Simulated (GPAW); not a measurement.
Crystal: SnSe.

```
CELL_PARAMETERS angstrom
0.00000 3.39084 3.39084
3.39084 0.00000 3.39084
3.39084 3.39084 0.00000
ATOMIC_POSITIONS crystal
Sn 0.00000 0.00000 0.00000
Se 0.75000 0.75000 0.75000
```

The cell was built by a generator and needn't be a form met in nature.

- Program: GPAW 26.7.0
- Task: relaxation of cell and atoms
- Functional: PBEsol
- Dispersion: D3(BJ)
- Potentials or basis: PAW data sets generated in the run's folder for this functional
- Cutoff: 600 eV
- Basis: pw
- k mesh: 7 × 7 × 7
- Occupations: fermi-dirac, width 0.05 eV
- Spin: no spin polarisation

At the start: pressure -2.4 GPa; volume 38.99 Å³/atom.

Question: How do energy, volume and symmetry change on relaxing?

Answer: Over 4 steps the energy falls by 17.6 meV/atom and the volume is 36.53 Å³/atom (-6.3 %); space group F-43m (No. 216, to 0.05 Å).

The path:
```
step  energy change (eV)  largest force (eV/Å)  pressure (GPa)  volume (Å³)
   1              0.0000                0.0000           -2.42        77.97
   2             -0.0130                0.0000           -1.95        77.00
   3             -0.0351                0.0000           -0.12        73.29
   4             -0.0351                0.0000           -0.03        73.07
```

Final structure:
```cif
data_structure
_symmetry_space_group_name_H-M 'P 1'
_symmetry_Int_Tables_number 1
_cell_length_a 4.6926
_cell_length_b 4.6926
_cell_length_c 4.6926
_cell_angle_alpha 60.000
_cell_angle_beta 60.000
_cell_angle_gamma 60.000
_cell_volume 73.07
loop_
_atom_site_label
_atom_site_type_symbol
_atom_site_fract_x
_atom_site_fract_y
_atom_site_fract_z
_atom_site_occupancy
Sn1 Sn 0.00000 0.00000 0.00000 1
Se1 Se 0.75000 0.75000 0.75000 1
```

Caveat: the real-space grid changes only in steps as the cell moves; pairwise dispersion overbinds metals, which lowers pressure and volume.

The PBEsol+D3(BJ) cell relaxation behind this (2 atoms in its input) needed 77 s on one thread of Arm Neoverse V1. The host was shared, so the time is rough.
